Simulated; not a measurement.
# Sc2SiSe: from a guess to a relaxed structure, part 2 of 2

Where does this trial cell of Sc2SiSe go when cell and atoms are let free?

DFT PBE, scalar-relativistic, plane waves, PAW.

### Step 4. Spin check on a coarse mesh

input.yaml

```yaml
crystal:
  lattice:
    - [4.8243528443, 0.0, 0.0]
    - [-2.4121764222, 4.17801212, 0.0]
    - [0.0, 0.0, 5.1507830784]
  atoms:
    - { symbol: Sc, position: [0.3333333333, 0.6666666667, 0.0], spin: 1.0 }
    - { symbol: Sc, position: [0.6666666667, 0.3333333333, 0.0], spin: 1.0 }
    - { symbol: Si, position: [0.0, 0.0, 0.5] }
    - { symbol: Se, position: [0.0, 0.0, 0.0] }
basis:
  ecutwfc: 420
kpoints:
  mp_grid: { grid: [6, 6, 4] }
hamiltonian:
  xc: pbe
scf:
  occupations: { method: gaussian, width: 0.1 }
  lower_state_search: "off"
output:
  forces: true
  stress: true
  eigenvalues: true
  populations: true
magnetization:
  spin_polarized: true
```

Run with:

```sh
> dft run input.yaml --threads 1 --pin off --max-ram 2560MiB --backend cpu --events-out ev --progress --plain --runs-dir out
```

Output, shortened:

```text
[...]
SCF converged after 17 iterations
Magnetization: 0.8105 μB (21.4053 up, 20.5947 down)
Absolute magnetization: 0.9654 μB (∫|ρ↑−ρ↓|, with the PAW one-centre terms)
Spin contamination: 0.0170 ħ² per cell (⟨S²⟩ above its minimum at these occupations)
Per-site moments (μB) at R_I (Å): [(0.301937503235956, 1.1489533329977328), (0.30193750323595603, 1.1489533329977328), (-0.023972251714706256, 1.0623490099200001), (-0.01733287239641279, 1.0623490099200001)]
Free energy (F): -10374.598178 eV
[...]
E sigma→0 (E₀):  -10374.587552 eV
Entropy (-TS):   -0.021252 eV (-5.313 meV/atom)
Fermi energy:    7.815830 eV
[...]
--- Forces (eV/Å), atoms counted from 1 ---
  atom   1  Sc     0.00000000     0.00000000     0.00000000
  atom   2  Sc    -0.00000000    -0.00000000     0.00000000
  atom   3  Si     0.00000000    -0.00000000     0.00000000
  atom   4  Se     0.00000000     0.00000000     0.00000000
[...]
--- Stress (GPa, compression-positive) ---
        0.342059       0.000000       0.000000
        0.000000       0.342059       0.000000
        0.000000       0.000000       0.055999
  P = ⅓ Tr σ = 0.2467 GPa (2.467 kbar)
--- Band table (eV; the first three rows and the last of 42) ---
  k-point 0 ↑: bands = ["-42.1969", "-42.0065", "-41.2742", "-41.2582", "-41.2582", "-41.2451", "-41.2451", "-21.0922", "-21.0922", "-20.9151", "-20.7568", "-20.5211", "-20.5211", "-7.1160", "1.5444", "1.8549", "2.5371", "2.5371", "6.9961", "8.1266", "8.1266", "8.2499", "8.2499", [...]
--- Löwdin populations: 4 sites ---
  site symbol       q [e]    m [muB]
     0     Sc     10.5621     0.4245
     1     Sc     10.5621     0.4245
     2     Si      4.5201    -0.0632
     3     Se     16.0839    -0.0149
  spilling = 0.006469 (of n_electrons = 42.000000)
```

Wall time 15 s (1 thread of Arm Neoverse V2, shared host); peak memory 0.42 GiB.

By site:

```
atom  moment in the atom's sphere (μB)  Löwdin electrons
 Sc1                              0.30             10.56
 Sc2                              0.30             10.56
 Si3                             -0.02              4.52
 Se4                             -0.02             16.08
```

The Löwdin counts miss 0.27 of the 42 electrons, which the atomic orbitals do not span, so they are no charges.

The same cell is solved with trial moments on Sc. The largest site moment that stays is 0.30 μB and the cell's total 0.81 μB. The workflow keeps spin only above 0.25 μB on a site, so spin is kept from here on.

### Step 5. Relaxation on the finer mesh

The end of the coarse run is made exact in the group found at a tolerance of 0.06 Å and reduced to its primitive cell.

input.yaml

```yaml
crystal:
  lattice:
    - [4.8243528443, 0.0, 0.0]
    - [-2.4121764222, 4.17801212, 0.0]
    - [0.0, 0.0, 5.1507830784]
  atoms:
    - { symbol: Sc, position: [0.3333333333, 0.6666666667, 0.0], spin: 0.33 }
    - { symbol: Sc, position: [0.6666666667, 0.3333333333, 0.0], spin: 0.33 }
    - { symbol: Si, position: [0.0, 0.0, 0.5] }
    - { symbol: Se, position: [0.0, 0.0, 0.0] }
basis:
  ecutwfc: 420
kpoints:
  mp_grid: { grid: [12, 12, 10] }
hamiltonian:
  xc: pbe
scf:
  occupations: { method: gaussian, width: 0.1 }
output:
  forces: true
  stress: true
  eigenvalues: true
  populations: true
magnetization:
  spin_polarized: true
relax:
  adjacent_minimum: "off"
  f_tol: 0.01
  max_steps: 80
  cell: { stress_tol: 0.05 }
```

Run with:

```sh
> dft run input.yaml --threads 1 --pin off --max-ram 2560MiB --backend cpu --events-out ev --progress --plain --runs-dir out
```

Output, shortened:

```text
Warning: RAYON_NUM_THREADS=1 ignored (pool sized by the plan → 1); use --threads N
[...]
Pseudopotentials: kind: paw
Pseudopotential: Sc, paw, valence charge 11, recommended cutoff 420 eV (normal), Sc.paw
Pseudopotential: Si, paw, valence charge 4, recommended cutoff 420 eV (normal), Si.paw
Pseudopotential: Se, paw, valence charge 16, recommended cutoff 420 eV (normal), Se.paw
Functional definition: PBE
[...]
Crystal: 4 atoms, lattice volume = 103.820 Å³
Basis set: ecut = 420 eV, 1997 PW (Γ), exchange–correlation on 72×72×72 points (8 copies of the dense FFT grid, shifted against one another)
Bands: 26, of which v1, the nominal top of the filled ones, is band 21 counted from 1 (20 counted from 0)
Symmetry: 24 space group operations
Space group: P6/mmm (ITA 191), of the structure as read, at distance tolerance 4.7e-5 Å
[...]
  F+E_penalty+E_count = -10374.69664677 eV   max|allowed force component| = 2.313e-17 eV/Å   (the final SCF, on the basis selected at the relaxed cell)
  cell:  # Å, volume = 104.0727 Å³
    - [4.870625031028079, 2.9144292634341294e-11, -3.706366734930106e-30]
    - [-2.43531251553928, 4.218085009164115, -5.359877294657773e-19]
    - [-3.2363562106451635e-33, -6.607823165379796e-19, 5.065669188320685]
  atoms:
    - { symbol: Sc, position: [0.33333333333333337, 0.6666666666666669, 9.62964972193618e-35] }
    - { symbol: Sc, position: [0.6666666666666667, 0.33333333333333337, -9.027796614315168e-35] }
    - { symbol: Si, position: [-1.8055593228630336e-35, -4.81482486096809e-35, 0.5] }
    - { symbol: Se, position: [-2.7095413238431566e-35, -4.7537326319491263e-35, 6.231835415679138e-36] }
--- Löwdin populations: 4 sites ---
  site symbol       q [e]    m [muB]
     0     Sc     10.5498     0.5816
     1     Sc     10.5498     0.5816
     2     Si      4.5288    -0.0851
     3     Se     16.0845    -0.0078
  spilling = 0.006838 (of n_electrons = 42.000000)
```

Run time: 3.4 min. Hardware: 1 thread of Arm Neoverse V2, shared host; peak memory 0.73 GiB.

Relaxation path:

| step | energy from step 1 (eV/cell) | largest force component (eV/Å) | pressure (GPa) | volume (Å³) |
| --- | --- | --- | --- | --- |
| 1 | 0.0000 | 0.0000 | 0.11 | 103.82 |
| 2 | -0.0162 | 0.0000 | -0.07 | 104.27 |
| 3 | -0.0162 | 0.0000 | 0.01 | 104.07 |
| 4 | -0.0162 | 0.0000 | 0.01 | 104.07 |

Step 1 is the start. Step 4 repeats the geometry before it on a plane-wave basis chosen anew for that cell, so its energy need not be comparable with the rows above.

|  | before | after | change |
| --- | --- | --- | --- |
| a (Å) | 4.824 | 4.871 | +1.0 % |
| b (Å) | 4.824 | 4.871 | +1.0 % |
| c (Å) | 5.151 | 5.066 | -1.7 % |
| volume (Å³/atom) | 25.96 | 26.02 | +0.2 % |
| shortest distance (Å) | 2.575 | 2.533 | -1.7 % |
| space group (0.01 Å) | P6/mmm | P6/mmm | same |

Forces and stress were held to the start's 24 operations: a distortion of lower symmetry was not tested.

Site by site:

```
atom  moment in the atom's sphere (μB)  Löwdin electrons
 Sc1                              0.41             10.55
 Sc2                              0.41             10.55
 Si3                             -0.03              4.53
 Se4                             -0.02             16.08
```

The Löwdin counts miss 0.29 of the 42 electrons, which the atomic orbitals do not span, so they are no charges.

### Step 6. Outcome

This closing draws on all 2 parts. Changes of volume or cell count from the first structure of part 1.

| quantity | value |
| --- | --- |
| symmetry at the end (tolerance 0.05 Å) | space group P6/mmm (No. 191) |
| conventional cell | a = 4.871 Å, b = 4.871 Å, c = 5.066 Å, α = 90.00°, β = 90.00°, γ = 120.00° |
| volume | 26.02 Å³/atom |
| energy over the elements | +0.46 eV/atom |
| gap on the mesh | none (metal) |
| total moment | 1.13 μB/cell |

In words: The space group P6/mmm (No. 191) is kept, and the volume per atom grows by 17.1 % from the first guess. The formation energy is positive, so the separate elements lie lower. No finished test with a distortion of lower symmetry is shown, so the end may be a saddle point. Other magnetic orders were not searched.
